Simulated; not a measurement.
# Cu on a two-dimensional sheet of PtSe₂ of the 1T type: a probe moved over the surface at fixed height, part 2 of 2

Aim: map the energy of Cu on a two-dimensional sheet of PtSe₂ of the 1T type (3 atoms of substrate and one adsorbate in a 1 × 1 cell) over two coordinates, and find its wells, ridges and stiffness.

DFT PBE+D3(BJ), scalar-relativistic, plane waves, PAW.

## (9) The run at (1/6, 2/6) of the map's two axes

Input file input.yaml:

```yaml
crystal:
  lattice:
    - [3.7062872862, 0.0, 0.0]
    - [-1.8531436431, 3.2097389436, 0.0]
    - [0.0, 0.0, 19.7499254144]
  atoms:
    - { symbol: Pt, position: [0.0, 0.0, 0.2696193831] }
    - { symbol: Se, position: [0.3333333333, 0.6666666667, 0.3367063558] }
    - { symbol: Se, position: [0.6666666667, 0.3333333333, 0.2025324104] }
    - { symbol: Cu, position: [0.5, 1.0, 0.4784790431], spin: 1.0 }
basis:
  ecutwfc: 420
kpoints:
  mp_grid: { grid: [9, 9, 1] }
hamiltonian:
  xc: pbe
  pseudopotentials: { kind: paw, paw: { folder: soft_1 } }
  dispersion: d3bj
scf:
  occupations: { method: gaussian, width: 0.05 }
output:
  forces: true
  eigenvalues: true
  populations: true
magnetization:
  spin_polarized: true
efield:
  axis: 3
  dipole_correction: true
  ramp_width: 0.04
```

Launch:

```
dft run input.yaml --threads 1 --pin off --max-ram 3072MiB --backend cpu --events-out ev --progress --plain --runs-dir out
```

Log (excerpt; [...] marks lines left out):

```text
[...]
WARN: the starting moments were not kept: the SCF closed with an absolute magnetisation of 2.1e-5 μB, where they sum to 1 μB in size (1 site). That is at most 0.1 of that sum. Measured as dr2_m measures the in/out step, that magnetisation stands 2.3e-10 eV from none, at or under the [...]
this state was not tested for a lower state beside it, because the mixer in use, unlike msr1, does not test its closes by its own steps (another_mixer; see scf.mixing.algorithm and scf.lower_state_search)
SCF converged after 17 iterations
Magnetization: -0.0000 μB (34.5000 up, 34.5000 down)
Absolute magnetization: 0.0000 μB (∫|ρ↑−ρ↓|, with the PAW one-centre terms)
Spin contamination: 0.0000 ħ² per cell (⟨S²⟩ above its minimum at these occupations)
Per-site moments (μB) at R_I (Å): [(-1.495485442018053e-7, 1.0381881198562504), (-5.379818238057437e-7, 1.0381881198562506), (-6.295301092796456e-7, 1.0381881198562504), (1.592554123456303e-6, 1.2364486262329857)]
Free energy (F): -30088.133016 eV
[...]
E sigma→0 (E₀):  -30088.132055 eV
Entropy (-TS):   -0.001921 eV (-0.480 meV/atom)
Fermi energy:    0.807256 eV
Dipole field:    D = 0.008587 V/Å  (p = 0.011149 e·Å, saw-weighted, corrected)
Work function:   Φ+ = 4.7749 eV   Φ− = 4.9445 eV
Levels:          The Fermi level and band energies are counted from a zero that moves with the ramp; work functions are not
[...]
--- Forces (eV/Å), atoms counted from 1 ---
  atom   1  Pt     0.00000000    -0.04870981     0.15526986
  atom   2  Se     0.00000000     0.14144061     0.24275707
  atom   3  Se     0.00000000    -0.01574009    -0.12100611
  atom   4  Cu     0.00000000    -0.07698772    -0.27703653
[...]
--- Band table (eV; the first three rows and the last of 50) ---
[...]
--- Löwdin populations: 4 sites ---
  site symbol       q [e]    m [muB]
     0     Pt     17.4520    -0.0000
     1     Se     16.2290    -0.0000
     2     Se     16.1831    -0.0000
     3     Cu     18.8956    -0.0000
  spilling = 0.003483 (of n_electrons = 69.000000)
```

Wall time 81 s (1 thread of Arm Neoverse V2, shared host); peak memory 0.66 GiB.

This gives work function 4.77 eV (top face), 4.94 eV (bottom face); dipole along +c 0.011 e·Å per cell.

## (10) Grid point (2/6, 1/6) of the map's two axes

input.yaml: that of step 9 with these lines changed.

```diff
@@ -9,3 +9,3 @@
     - { symbol: Se, position: [0.6666666667, 0.3333333333, 0.2025324104] }
-    - { symbol: Cu, position: [0.5, 1.0, 0.4784790431], spin: 1.0 }
+    - { symbol: Cu, position: [0.6666666667, 0.8333333333, 0.4784790431], spin: 1.0 }
 basis:
```

Launch:

```
dft run input.yaml --threads 1 --pin off --max-ram 3072MiB --backend cpu --events-out ev --progress --plain --runs-dir out
```

Log (excerpt; [...] marks lines left out):

```text
[...]
WARN: the starting moments were not kept: the SCF closed with an absolute magnetisation of 2.1e-5 μB, where they sum to 1 μB in size (1 site). That is at most 0.1 of that sum. Measured as dr2_m measures the in/out step, that magnetisation stands 1.9e-10 eV from none, at or under the [...]
this state was not tested for a lower state beside it, because the mixer in use, unlike msr1, does not test its closes by its own steps (another_mixer; see scf.mixing.algorithm and scf.lower_state_search)
SCF converged after 17 iterations
Magnetization: -0.0000 μB (34.5000 up, 34.5000 down)
Absolute magnetization: 0.0000 μB (∫|ρ↑−ρ↓|, with the PAW one-centre terms)
Spin contamination: 0.0000 ħ² per cell (⟨S²⟩ above its minimum at these occupations)
Per-site moments (μB) at R_I (Å): [(-2.843636204969634e-7, 1.0381881198586629), (-6.06979543267723e-7, 1.0381881198586629), (-6.492213525996573e-7, 1.0381881198586629), (8.380745347558379e-7, 1.2364486262792327)]
Free energy (F): -30088.128845 eV
[...]
E sigma→0 (E₀):  -30088.127858 eV
Entropy (-TS):   -0.001974 eV (-0.493 meV/atom)
Fermi energy:    0.818759 eV
Dipole field:    D = 0.008403 V/Å  (p = 0.010910 e·Å, saw-weighted, corrected)
Work function:   Φ+ = 4.7671 eV   Φ− = 4.9331 eV
Levels:          The Fermi level and band energies are counted from a zero that moves with the ramp; work functions are not
[...]
--- Forces (eV/Å), atoms counted from 1 ---
  atom   1  Pt     0.01423291     0.00821737     0.16181651
  atom   2  Se     0.07470371     0.04313021     0.23404424
  atom   3  Se    -0.01344574    -0.00776290    -0.12096616
  atom   4  Cu    -0.07548877    -0.04358346    -0.27491160
[...]
--- Band table (eV; the first three rows and the last of 50) ---
[...]
--- Löwdin populations: 4 sites ---
  site symbol       q [e]    m [muB]
     0     Pt     17.4523    -0.0000
     1     Se     16.2302    -0.0000
     2     Se     16.1836    -0.0000
     3     Cu     18.8927    -0.0000
  spilling = 0.003496 (of n_electrons = 69.000000)
```

Wall time 81 s (1 thread of Arm Neoverse V2, shared host); peak memory 0.65 GiB.

Read from this run: work function 4.77 eV (top face), 4.93 eV (bottom face); dipole along +c 0.011 e·Å per cell.

## (11) The map

10 points were computed, 26 more follow by symmetry. Energies in meV, from the lowest computed point:

| position of Cu4 along the second surface vector, from above Se2 ↓, position of Cu4 along the first surface vector, from above Se2 → | 0/6 | 1/6 | 2/6 | 3/6 | 4/6 | 5/6 |
| --- | --- | --- | --- | --- | --- | --- |
| 5/6 | 24 | 55 | 98 | 98 | 55 | 24 |
| 4/6 | 70 | 98 | 116 | 98 | 70 | 59 |
| 3/6 | 102 | 98 | 98 | 102 | 107 | 107 |
| 2/6 | 70 | 55 | 70 | 107 | 130 | 107 |
| 1/6 | 24 | 24 | 59 | 107 | 107 | 59 |
| 0/6 | 0 | 24 | 70 | 102 | 70 | 24 |

The dipole moment (e·Å) at each point:

| position of Cu4 along the second surface vector, from above Se2 ↓, position of Cu4 along the first surface vector, from above Se2 → | 0/6 | 1/6 | 2/6 | 3/6 | 4/6 | 5/6 |
| --- | --- | --- | --- | --- | --- | --- |
| 5/6 | 0.008 | 0.011 | 0.015 | 0.015 | 0.011 | 0.008 |
| 4/6 | 0.012 | 0.015 | 0.017 | 0.015 | 0.012 | 0.011 |
| 3/6 | 0.015 | 0.015 | 0.015 | 0.015 | 0.015 | 0.015 |
| 2/6 | 0.012 | 0.011 | 0.012 | 0.015 | 0.016 | 0.015 |
| 1/6 | 0.008 | 0.008 | 0.011 | 0.015 | 0.015 | 0.011 |
| 0/6 | 0.007 | 0.008 | 0.012 | 0.015 | 0.012 | 0.008 |

Energy (meV) at eleven even steps along the easiest path on the interpolated surface, from (0/6, 0/6) of the map's two axes: 0, 7, 27, 51, 80, 101, 91, 61, 35, 12, 0.

## (12) Outcome

This closing draws on all 2 parts.

| quantity | value |
| --- | --- |
| lowest point | the top site over a surface Se atom, (0/6, 0/6) of the map's two axes |
| highest computed point | (4/6, 2/6) of the map's two axes, 130 meV above the lowest |
| dipole moment (e·Å) | 0.007 at (0/6, 0/6) of the map's two axes to 0.017 at (2/6, 4/6) of the map's two axes; 0.007 at the lowest point |
| time for all points | 14 min on 1 thread, shared host |

**Reading.** The lowest computed point is at the top site over a surface Se atom, (0/6, 0/6) of the map's two axes. The grid shows no other well, apart from its symmetry copies. The highest computed point, a threefold hollow over a second-layer Pt atom, (4/6, 2/6) of the map's two axes, lies 130 meV above the lowest. On the interpolated surface the easiest way out of the lowest well to its copy in the next cell or period passes a barrier of about 100 meV. The host is rigid and the atom is kept to this plane, so wells and barriers of the map are not those of diffusion. The runs treat Pt without spin-orbit coupling.
